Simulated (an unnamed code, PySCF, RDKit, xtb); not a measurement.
**CH3CuO2: from the formula to a structure**

Only the formula CH3CuO2 is given. Aim: find the structure of lowest free energy at 298.15 K, then its properties.

The funnel: GFN2-xTB relaxations, single points with a density functional, relaxations at PBE0-D3(BJ)/def2-SVP, harmonic vibrations, and a last energy at a higher level. All values are calculated.

8 further runs of the same task are left out: 8 set aside as unsound or not needed.

### 1 Candidates

All bonding patterns within simple valence rules are listed by program: one Lewis structure each, at most two rings and one unusual centre or charged pair. O–O, O–halogen and N–halogen bonds and N–N–N chains are not drawn. That gives 10 candidates.

| label | SMILES | spin |
| --- | --- | --- |
| c013 | OC[O][Cu] | singlet |
| c056 | O/C=[O+]/[CuH-] | singlet |
| c113 | C1[O][Cu-][OH+]1 | singlet |
| c202 | O=C[OH+][CuH-] | singlet |
| c301 | O[CH](O)[Cu] | singlet |
| c316 | O[C@@H]1[OH+][Cu-]1 | singlet |
| c437 | O/C=[O+]\[CuH-] | singlet |
| c586 | O[CH+][Cu-][OH] | singlet |
| c654 | C=[O+][Cu-][OH] | singlet |
| c809 | O=[CH][Cu-][OH2+] | singlet |

Candidates are built by distance geometry, with a force field where one applies, in up to four conformers (letters a to d). 8 starts with atoms placed at random are added, to find patterns that the rules miss.

### 2 First filter: tight binding

All 19 starts are relaxed the same way. One of them, c291 (atoms placed at random), in full:

start.xyz

```xyz
7
c291
C     -0.982550     0.708940     0.667720
Cu     0.614150     0.775840    -0.147420
O     -0.845680    -0.265070     1.753450
O      0.542100    -1.528710    -0.933610
H     -1.099380     0.073450    -0.011330
H      0.455320     0.200800    -1.846490
H      0.403800     1.270060     1.845550
```

Started as:

```sh
$ xtb start.xyz --gfn 2 --opt
```

What it wrote, cut to the lines that bear on the results:

```text
* xtb version 6.7.1
[...]
          :  # basis functions                  25          :
[...]
          :  # electrons                        30          :
[...]
          :  Hamiltonian                  GFN2-xTB          :
[...]
          :  net charge                          0          :
          :  unpaired electrons                  0          :
[...]
   *** convergence criteria satisfied after 21 iterations ***
[...]
   *** GEOMETRY OPTIMIZATION CONVERGED AFTER 47 ITERATIONS ***
[...]
   *** convergence criteria satisfied after 3 iterations ***
[...]
         ::                     SUMMARY                     ::
         :::::::::::::::::::::::::::::::::::::::::::::::::::::
         :: total energy             -15.697124613561 Eh    ::
         :: gradient norm              0.000694482866 Eh/a0 ::
         :: HOMO-LUMO gap              1.507721296453 eV    ::
         ::.................................................::
         :: SCC energy               -15.785814650428 Eh    ::
         :: -> isotropic ES            0.042314944609 Eh    ::
         :: -> anisotropic ES          0.009049611292 Eh    ::
         :: -> anisotropic XC         -0.017777890975 Eh    ::
         :: -> dispersion             -0.003070808049 Eh    ::
         :: repulsion energy           0.088690036867 Eh    ::
         :: add. restraining           0.000000000000 Eh    ::
         :: total charge               0.000000000000 e     ::
         :::::::::::::::::::::::::::::::::::::::::::::::::::::
[...]
        15        2.0000           -0.3434890              -9.3468 (HOMO)
        16                         -0.2880812              -7.8391 (LUMO)
[...]
     #   Z          covCN         q      C6AA      α(0)
     1   6          2.649     0.330    21.397     7.568
     2  29          1.625     0.049   148.606    27.758
     3   8          0.856    -0.301    19.795     5.965
     4   8          2.342    -0.261    18.295     5.777
     5   1          0.922     0.023     2.683     2.562
     6   1          0.804     0.341     0.610     1.226
     7   1          0.919    -0.182     9.528     4.828
[...]
     #   Z sym  total        # sym  WBO       # sym  WBO       # sym  WBO
 ---------------------------------------------------------------------------
     1   6      3.920 --     3      1.866     4      1.009     5      0.923
                             2      0.122
     2  29      1.558 --     7      0.940     4      0.396     1      0.122
     3   8      2.149 --     1      1.866     4      0.142
     4   8      2.434 --     1      1.009     6      0.845     2      0.396
                             3      0.142
     5   1      0.999 --     1      0.923
     6   1      0.884 --     4      0.845
     7   1      0.967 --     2      0.940
 ---------------------------------------------------------------------------
[...]
molecular dipole:
                 x           y           z       tot (Debye)
 q only:       -0.402      -0.153      -1.574
   full:       -0.783      -0.594      -2.193       6.109
molecular quadrupole (traceless):
[...]
          | TOTAL ENERGY              -15.697124613561 Eh   |
          | GRADIENT NORM               0.000694482866 Eh/α |
          | HOMO-LUMO GAP               1.507721296453 eV   |
           -------------------------------------------------
[...]
```

### 3 What the search left

17 of the 19 relaxations converged; 4 ended on a minimum already found. 13 distinct structures remain:

| label | start | SMILES after | spin | energy (kcal/mol) | note |
| --- | --- | --- | --- | --- | --- |
| c437a | drawn and random | [OH][CH][O][CuH] ‡ | singlet | 0.0 |  |
| c056a | drawn | [OH][CH][O][CuH] ‡ | singlet | 1.3 |  |
| c173 | random | [CuH3].[O][C][O] ‡ | singlet | 4.5 | fell apart |
| c202a | drawn | [OH][CH][O][CuH] ‡ | singlet | 7.1 | bonds changed |
| c291 | random | [O][CH][OH][CuH] ‡ | singlet | 17.3 |  |
| c077 | random | [O][C]([OH])[CuH2] ‡ | singlet | 17.5 |  |
| c440 | random | [OH][C]([OH])[CuH] ‡ | singlet | 28.8 |  |
| c513 | random | [OH][Cu]1[CH2][O]1 ‡ | singlet | 28.9 |  |
| c013b | drawn | [OH][CH2][O][Cu] ‡ | singlet | 34.1 |  |
| c091 | random | [C][O][CuH].[OH2] ‡ | singlet | 48.5 | loosely bound |
| c301a | drawn | O[CH](O)[Cu] | singlet | 67.0 |  |
| c554 | random | [CH]1[OH][Cu][OH]1 ‡ | singlet | 84.6 |  |
| c809a | drawn | [OH2].[O][CH][Cu] ‡ | singlet | 88.0 | fell apart |

‡ marks the bonded skeleton alone, with all bonds drawn single: no Lewis structure was assigned that passes a check against the bond lengths.

### 4 Single points on the low minima

A choice of the minima (the low ones first, few conformers of a pattern, up to a cap) and the lowest that fell apart get a single point at r2SCAN-D4/def2-SVP on the tight-binding geometry, and one at HF/STO-3G for comparison. The lowest singlets are also tried as triplets at the same geometry (label ending in t). The first, c437a:

input.yaml

```yaml
crystal:
  periodic: [false, false, false]
  atoms:
    - {symbol: C, position_ang: [2.687577, 0.520234, 0.611430]}
    - {symbol: Cu, position_ang: [1.314912, -0.345909, -1.621767]}
    - {symbol: O, position_ang: [1.612843, 0.589437, 1.359643]}
    - {symbol: O, position_ang: [2.734694, 0.179659, -0.557882]}
    - {symbol: H, position_ang: [0.812534, 0.328972, 0.856916]}
    - {symbol: H, position_ang: [3.588029, 0.808133, 1.160765]}
    - {symbol: H, position_ang: [0.132786, -0.725590, -2.325289]}
basis:
  gaussian:
    orbitals: def2-SVP
hamiltonian:
  xc: {name: r2SCAN}
  dispersion: d4
scf:
  lower_state_search: off
```

Started as:

```sh
$ dft run input.yaml --threads 2 --pin off --max-ram 4350MiB --events-out events.jsonl --progress --plain --runs-dir runs
```

What it wrote, cut to the lines that bear on the results:

```text
Warning: RAYON_NUM_THREADS=2 ignored (pool sized by the plan → 2); use --threads N
Functional definition: r2SCAN
  name "r2SCAN"
[...]
1002 factors; their error is unknown
[...]
mean field -49807.34769610 eV, -1830.3862671988 hartree, gradient 3.2e-6 eV, S^2 0.000000; 0 other end points of the search recorded, 0 dependent functions left out
reference -49807.34771412 eV, -1830.3862678609 hartree; 27, 27 occupied and 61, 61 virtual orbitals, 1002 factors
Total energy: -49807.37487259 eV, -1830.3872659163 hartree
Checks for a lower state left out: stability, starts, cluster_reference, orbital_swaps, neighbouring_geometries, increment
```

It took 3 s on 2 threads of Arm Neoverse N1, shared host.

Relative energies in kcal/mol, each column from its lowest structure that stays in one piece:

| label | SMILES | spin | GFN2-xTB | HF/STO-3G | r2SCAN-D4/def2-SVP |
| --- | --- | --- | --- | --- | --- |
| c437a | [OH][CH][O][CuH] ‡ | singlet | 0.0 | 99.3 | 0.0 |
| c056a | [OH][CH][O][CuH] ‡ | singlet | 1.3 | 116.9 | 6.0 |
| c202a | [OH][CH][O][CuH] ‡ | singlet | 7.1 | 93.9 | 7.5 |
| c513 | [OH][Cu]1[CH2][O]1 ‡ | singlet | 28.9 | 68.4 | 12.7 |
| c291 | [O][CH][OH][CuH] ‡ | singlet | 17.3 | 122.1 | 17.0 |
| c013b | [OH][CH2][O][Cu] ‡ | singlet | 34.1 | 0.0 | 23.2 |
| c440 | [OH][C]([OH])[CuH] ‡ | singlet | 28.8 | 72.7 | 32.3 |
| c077 | [O][C]([OH])[CuH2] ‡ | singlet | 17.5 | 75.6 | 44.7 |
| c173 | [CuH3].[O][C][O] ‡ | singlet | 4.5 | 72.4 | 52.9 |
| c437at | [OH][CH][O][CuH] ‡ | triplet | – | – | 93.6 |

‡ marks the bonded skeleton alone, with all bonds drawn single: no Lewis structure was assigned that passes a check against the bond lengths.

### 5 Refinement at PBE0-D3(BJ)/def2-SVP

5 candidates are relaxed at PBE0-D3(BJ)/def2-SVP (chosen among the lowest in one piece). The first, c437a:

input.yaml: that of step 4 with these lines changed.

```diff
@@ -14,5 +14,7 @@
 hamiltonian:
-  xc: {name: r2SCAN}
-  dispersion: d4
+  xc: {name: PBE0}
+  dispersion: d3bj
 scf:
-  lower_state_search: off
+  lower_state_search: "off"
+relax:
+  f_tol: 0.003
```

Started as:

```sh
$ dft run input.yaml --threads 2 --pin off --max-ram 4350MiB --events-out events.jsonl --progress --plain --runs-dir runs
```

What it wrote, cut to the lines that bear on the results:

```text
Warning: RAYON_NUM_THREADS=2 ignored (pool sized by the plan → 2); use --threads N
[...]
Functional definition: PBE0
  name "PBE0"
[...]
989 factors; integrals over basis functions are off by at most 2.6e-4 eV
[...]
mean field -49797.97786255 eV, -1830.0419321669 hartree, gradient 6.2e-6 eV, S^2 0.000000; 0 other end points of the search recorded, 0 dependent functions left out
[...]
reference -49797.97790256 eV, -1830.0419336374 hartree; 27, 27 occupied and 61, 61 virtual orbitals, 989 factors
relax step   1: F+E_penalty+E_count = -49798.07401683 eV  Δ(F+E_penalty+E_count) = +0.000e0 eV  max|allowed force component| = 7.856e-1 eV/Å  Δτ_max = 0.0000 Å  (16 SCF iters, accepted)
[...]
relax step   4: F+E_penalty+E_count = -49798.17115890 eV  Δ(F+E_penalty+E_count) = -5.534e-4 eV  max|allowed force component| = 4.465e-1 eV/Å  Δτ_max = 0.0050 Å  (17 SCF iters, accepted)
[...]
relax step  15: F+E_penalty+E_count = -49798.19136393 eV  Δ(F+E_penalty+E_count) = -5.386e-7 eV  max|allowed force component| = 2.998e-3 eV/Å  Δτ_max = 0.0006 Å  (14 SCF iters, accepted)
Total energy: -49798.19140381 eV, -1830.0497796637 hartree
Atom 0 at     2.715127     0.529608     0.632821 Å, force    -0.001812     0.002998    -0.000664 eV/Å
Atom 1 at     1.304776    -0.333477    -1.579143 Å, force     0.000017    -0.000224    -0.000451 eV/Å
Atom 2 at     1.564580     0.548828     1.244060 Å, force     0.000360    -0.000520     0.001658 eV/Å
Atom 3 at     2.887728     0.206398    -0.529455 Å, force     0.000540    -0.001331    -0.000685 eV/Å
Atom 4 at     0.873353     0.257116     0.598604 Å, force    -0.000038    -0.000254    -0.000820 eV/Å
Atom 5 at     3.549407     0.843633     1.283930 Å, force     0.000943    -0.000798     0.000758 eV/Å
Atom 6 at    -0.011596    -0.697170    -2.167001 Å, force    -0.000009     0.000129     0.000205 eV/Å
Dipole moment:     0.555119     0.285883     0.690673 e Å
Checks for a lower state left out: stability, starts, cluster_reference, orbital_swaps, neighbouring_geometries, increment
```

It took 43 s on 2 threads of Arm Neoverse N1, shared host.

Energy change by step (eV): 0.0000, -0.0622, -0.0966, -0.0971, -0.0825, -0.1095, -0.1128, -0.1167, -0.1172, -0.1173, -0.1173, -0.1173, -0.1173, -0.1173, -0.1173.

After the run. Bond lengths: C1–O3 1.303 Å, C1–O4 1.219 Å, Cu2–O4 1.975 Å, O3–H5 0.990 Å, C1–H6 1.104 Å, Cu2–H7 1.487 Å. Angles: O3–C1–O4 125.2°, C1–O4–Cu2 117.8°, C1–O3–H5 107.8°, O3–C1–H6 112.7°, O4–C1–H6 122.1°, O4–Cu2–H7 170.7°.

### 6 Ranking at PBE0-D3(BJ)/def2-SVP

| label | spin | r2SCAN-D4/def2-SVP (kcal/mol) | PBE0-D3(BJ)/def2-SVP, relaxed (kcal/mol) | time |
| --- | --- | --- | --- | --- |
| c437a | singlet | 0.0 | 0.0 | 43 s |
| c056a | singlet | 6.0 | 3.0 | 41 s |
| c202a | singlet | 7.5 | 7.2 | 29 s |
| c291 | singlet | 17.0 | 13.7 | 41 s |
| c513 | singlet | 12.7 | 14.4 | 31 s |

c437a: Bond lengths: C1–O3 1.303 Å, C1–O4 1.219 Å, Cu2–O4 1.975 Å, O3–H5 0.990 Å, C1–H6 1.104 Å, Cu2–H7 1.487 Å. Angles: O3–C1–O4 125.2°, C1–O4–Cu2 117.8°, C1–O3–H5 107.8°, O3–C1–H6 112.7°, O4–C1–H6 122.1°, O4–Cu2–H7 170.7°.

c056a: Bond lengths: C1–O3 1.310 Å, C1–O4 1.213 Å, Cu2–O4 1.964 Å, O3–H5 0.973 Å, C1–H6 1.104 Å, Cu2–H7 1.489 Å. Angles: O3–C1–O4 123.5°, C1–O4–Cu2 130.6°, C1–O3–H5 108.5°, O3–C1–H6 112.0°, O4–C1–H6 124.6°, O4–Cu2–H7 179.2°.

c202a: Bond lengths: C1–O3 1.207 Å, Cu2–O3 1.962 Å, C1–O4 1.315 Å, C1–H5 1.110 Å, O4–H6 0.967 Å, Cu2–H7 1.492 Å. Angles: C1–O3–Cu2 131.1°, O3–C1–O4 122.6°, O3–C1–H5 121.2°, O4–C1–H5 116.3°, O3–Cu2–H7 178.6°, C1–O4–H6 111.1°.

c291: Bond lengths: C1–O3 1.181 Å, C1–O4 1.364 Å, Cu2–O4 2.028 Å, C1–H5 1.112 Å, O4–H6 0.968 Å, Cu2–H7 1.486 Å. Angles: O3–C1–O4 121.8°, C1–O4–Cu2 126.6°, O3–C1–H5 126.1°, O4–C1–H5 112.1°, C1–O4–H6 112.7°, Cu2–O4–H6 120.7°, O4–Cu2–H7 174.8°.

### 7 Are they minima? Harmonic frequencies

The lowest few in one piece go on as finalists (c291, c513 drop out). Harmonic vibrations at PBE0-D3(BJ)/def2-SVP test each finalist and give the zero-point energy and the thermal terms. The first, c437a:

input.yaml

```yaml
crystal:
  periodic: [false, false, false]
  atoms:
    - {symbol: C, position_ang: [2.715127, 0.529608, 0.632821]}
    - {symbol: Cu, position_ang: [1.304776, -0.333477, -1.579143]}
    - {symbol: O, position_ang: [1.564580, 0.548828, 1.244060]}
    - {symbol: O, position_ang: [2.887728, 0.206398, -0.529455]}
    - {symbol: H, position_ang: [0.873353, 0.257116, 0.598604]}
    - {symbol: H, position_ang: [3.549407, 0.843633, 1.283930]}
    - {symbol: H, position_ang: [-0.011596, -0.697170, -2.167001]}
basis:
  gaussian:
    orbitals: def2-SVP
hamiltonian:
  xc: pbe0
  dispersion: d3bj
scf:
  lower_state_search: "off"
phonons: {}
```

Started as:

```sh
$ dft run input.yaml --threads 2 --pin off --max-ram 4350MiB --events-out events.jsonl --progress --plain --runs-dir runs
```

What it wrote, cut to the lines that bear on the results:

```text
Warning: RAYON_NUM_THREADS=2 ignored (pool sized by the plan → 2); use --threads N
[... 2 set-up lines as earlier in the session ...]
[...]
991 factors; integrals over basis functions are off by at most 3.6e-4 eV
[...]
mean field -49798.09420964 eV, -1830.0462078438 hartree, gradient 2.3e-6 eV, S^2 0.000000; 0 other end points of the search recorded, 0 dependent functions left out
[...]
reference -49798.09424958 eV, -1830.0462093116 hartree; 27, 27 occupied and 61, 61 virtual orbitals, 991 factors
[...]
991 factors; integrals over basis functions are off by at most 3.6e-4 eV
mean field -49798.09397830 eV, -1830.0461993422 hartree, gradient 2.7e-6 eV, S^2 0.000000; 0 other end points of the search recorded, 0 dependent functions left out
[...]
reference -49798.09401824 eV, -1830.0462008098 hartree; 27, 27 occupied and 61, 61 virtual orbitals, 991 factors
[...]
991 factors; integrals over basis functions are off by at most 3.6e-4 eV
[...]
Total energy: -49798.19141031 eV, -1830.0497799023 hartree
Atom 0 at     2.715127     0.529608     0.632821 Å, force    -0.001832     0.003005    -0.000648 eV/Å
Atom 1 at     1.304776    -0.333477    -1.579143 Å, force     0.000019    -0.000239    -0.000506 eV/Å
Atom 2 at     1.564580     0.548828     1.244060 Å, force     0.000501    -0.000524     0.001586 eV/Å
Atom 3 at     2.887728     0.206398    -0.529455 Å, force     0.000486    -0.001309    -0.000578 eV/Å
Atom 4 at     0.873353     0.257116     0.598604 Å, force    -0.000105    -0.000260    -0.000811 eV/Å
Atom 5 at     3.549407     0.843633     1.283930 Å, force     0.000939    -0.000802     0.000748 eV/Å
Atom 6 at    -0.011596    -0.697170    -2.167001 Å, force    -0.000007     0.000130     0.000210 eV/Å
Dipole moment:     0.555118     0.285883     0.690675 e Å
Vibrations: 125.18 228.34 338.42 435.85 457.27 700.46 786.82 1064.05 1240.73 1378.45 1408.80 1814.81 1859.09 3151.46 3430.02 cm⁻¹, zero-point energy 1.141879 eV
Checks for a lower state left out: stability, starts, cluster_reference, orbital_swaps, neighbouring_geometries, increment
```

Wall time 1.7 min (2 threads of Arm Neoverse N1, shared host).

### 8 Zero-point energy and free-energy terms

At 298.15 K and 1 atm, ideal gas, rigid rotor and harmonic oscillator:

| label | SMILES | spin | point group | lowest mode (cm⁻¹) | zero-point (kcal/mol) | G − E (kcal/mol) |
| --- | --- | --- | --- | --- | --- | --- |
| c437a | [OH][CH][O][CuH] ‡ | singlet | Cs | 125 | 26.3 | 8.1 |
| c056a | [OH][CH][O][CuH] ‡ | singlet | Cs | 81 | 26.3 | 7.8 |
| c202a | [OH][CH][O][CuH] ‡ | singlet | Cs | 84 | 26.2 | 7.6 |

‡ marks the bonded skeleton alone, with all bonds drawn single: no Lewis structure was assigned that passes a check against the bond lengths.

### 9 Last filter: a higher level

Single points at CCSD(T)/def2-TZVP on the refined geometries decide the order.

c437a, CCSD(T)/def2-TZVP:

input.yaml: that of step 7 with these lines changed.

```diff
@@ -11,9 +11,4 @@
 basis:
-  gaussian:
-    orbitals: def2-SVP
-hamiltonian:
-  xc: pbe0
-  dispersion: d3bj
-scf:
-  lower_state_search: "off"
-phonons: {}
+  gaussian: {orbitals: def2-TZVP}
+total_charge: 0
+correlation: {method: ccsd_t, frozen_orbitals: {O: 1, Cu: 5, H: 0, C: 1}}
```

Started as:

```sh
$ dft run input.yaml --threads 2 --pin off --max-ram 4350MiB --events-out events.jsonl --progress --plain --runs-dir runs
```

What it wrote, cut to the lines that bear on the results:

```text
Warning: RAYON_NUM_THREADS=2 ignored (pool sized by the plan → 2); use --threads N
Functional definition: HF
  name "HF"
[...]
1236 factors; integrals over basis functions are off by at most 1.1e-3 eV
[...]
mean field -49751.62213636 eV, -1828.3383906505 hartree, gradient 1.4e-6 eV, S^2 0.000000; 0 other end points of the search recorded, 0 dependent functions left out
8 core orbitals not correlated: weight in the atoms' cores, before any rotation towards them, 1.000 or more for the frozen orbitals, at most 0.000 for the correlated occupied ones
reference -49751.62213636 eV, -1828.3383906505 hartree; 19, 19 occupied and 129, 129 virtual orbitals, 1236 factors
second order -36.71584855 eV of doubles, -0.00000000 eV of singles
cycle   1  -31.33404765 eV  change     5.4e0 eV  update   2.8e-1
[...]
cycle  15  -33.84900344 eV  change    1.0e-5 eV  update   1.1e-5
perturbative correction -1.22309624 eV, -0.0449479579 hartree
Total energy: -49786.69423604 eV, -1829.6272665411 hartree
```

Run time: 2.4 min. Hardware: 2 threads of Arm Neoverse N1, shared host; peak memory 1.5 GiB.

### 10 c056a at CCSD(T)/def2-TZVP

input.yaml

```yaml
crystal:
  periodic: [false, false, false]
  atoms:
    - {symbol: C, position_ang: [1.626120, 0.231090, 0.772789]}
    - {symbol: Cu, position_ang: [2.664591, -0.363662, -1.871931]}
    - {symbol: O, position_ang: [0.912208, 0.909467, 1.635904]}
    - {symbol: O, position_ang: [1.677521, 0.498032, -0.409525]}
    - {symbol: H, position_ang: [0.458260, 1.628662, 1.162866]}
    - {symbol: H, position_ang: [2.168772, -0.603782, 1.250637]}
    - {symbol: H, position_ang: [3.420476, -1.030665, -2.967731]}
basis:
  gaussian: {orbitals: def2-TZVP}
correlation: {method: ccsd_t, frozen_orbitals: {O: 1, Cu: 5, H: 0, C: 1}}
```

Started as:

```sh
$ dft run input.yaml --threads 2 --pin off --max-ram 4350MiB --events-out events.jsonl --progress --plain --runs-dir runs
```

What it wrote, cut to the lines that bear on the results:

```text
Warning: RAYON_NUM_THREADS=2 ignored (pool sized by the plan → 2); use --threads N
[... 2 set-up lines as earlier in the session ...]
[...]
1236 factors; integrals over basis functions are off by at most 9.2e-4 eV
[...]
mean field -49751.69810744 eV, -1828.3411825363 hartree, gradient 1.4e-6 eV, S^2 0.000000; 0 other end points of the search recorded, 0 dependent functions left out
8 core orbitals not correlated: weight in the atoms' cores, before any rotation towards them, 1.000 or more for the frozen orbitals, at most 0.000 for the correlated occupied ones
reference -49751.69810744 eV, -1828.3411825363 hartree; 19, 19 occupied and 129, 129 virtual orbitals, 1236 factors
second order -36.55068960 eV of doubles, -0.00000000 eV of singles
cycle   1  -31.24917885 eV  change     5.3e0 eV  update   2.7e-1
[...]
cycle  15  -33.72365542 eV  change   -1.0e-5 eV  update   9.0e-6
perturbative correction -1.18624228 eV, -0.0435935998 hartree
Total energy: -49786.60800515 eV, -1829.6240976142 hartree
```

Run time: 2.4 min. Hardware: 2 threads of Arm Neoverse N1, shared host; peak memory 1.4 GiB.

### 11 Free energies and the winner

Energies in kcal/mol from c437a; G adds the thermal terms to the CCSD(T)/def2-TZVP energy. The columns left of the relaxed level are at the tight-binding geometries.

| label | SMILES | spin | GFN2-xTB | HF/STO-3G | r2SCAN-D4/def2-SVP | PBE0-D3(BJ)/def2-SVP | HF/def2-TZVP | MP2/def2-TZVP | CCSD(T)/def2-TZVP | G | share at equilibrium | T1 |
| --- | --- | --- | --- | --- | --- | --- | --- | --- | --- | --- | --- | --- |
| c437a | [OH][CH][O][CuH] ‡ | singlet | 0.0 | 0.0 | 0.0 | 0.0 | 0.0 | 0.0 | 0.0 | 0.0 | 94.0 % | 0.026 |
| c056a | [OH][CH][O][CuH] ‡ | singlet | 1.3 | 17.6 | 6.0 | 3.0 | -1.8 | 2.1 | 2.0 | 1.6 | 6.0 % | 0.025 |
| c202a | [OH][CH][O][CuH] ‡ | singlet | 7.1 | -5.4 | 7.5 | 7.2 | 2.6 | 6.2 | 6.0 | 5.5 | < 0.1 % | 0.025 |

‡ marks the bonded skeleton alone, with all bonds drawn single: no Lewis structure was assigned that passes a check against the bond lengths.

Lowest found: c437a, `[OH][CH][O][CuH]` ‡, a singlet of point group Cs. Bond lengths: C1–O3 1.303 Å, C1–O4 1.219 Å, Cu2–O4 1.975 Å, O3–H5 0.990 Å, C1–H6 1.104 Å, Cu2–H7 1.487 Å. Angles: O3–C1–O4 125.2°, C1–O4–Cu2 117.8°, C1–O3–H5 107.8°, O3–C1–H6 112.7°, O4–C1–H6 122.1°, O4–Cu2–H7 170.7°.

```xyz
7

C     2.7151    0.5296    0.6328
Cu    1.3048   -0.3335   -1.5791
O     1.5646    0.5488    1.2441
O     2.8877    0.2064   -0.5295
H     0.8734    0.2571    0.5986
H     3.5494    0.8436    1.2839
H    -0.0116   -0.6972   -2.1670
```

‡ marks the bonded skeleton alone, with all bonds drawn single: no Lewis structure was assigned that passes a check against the bond lengths.

(Part 1 of 2 ends here.)
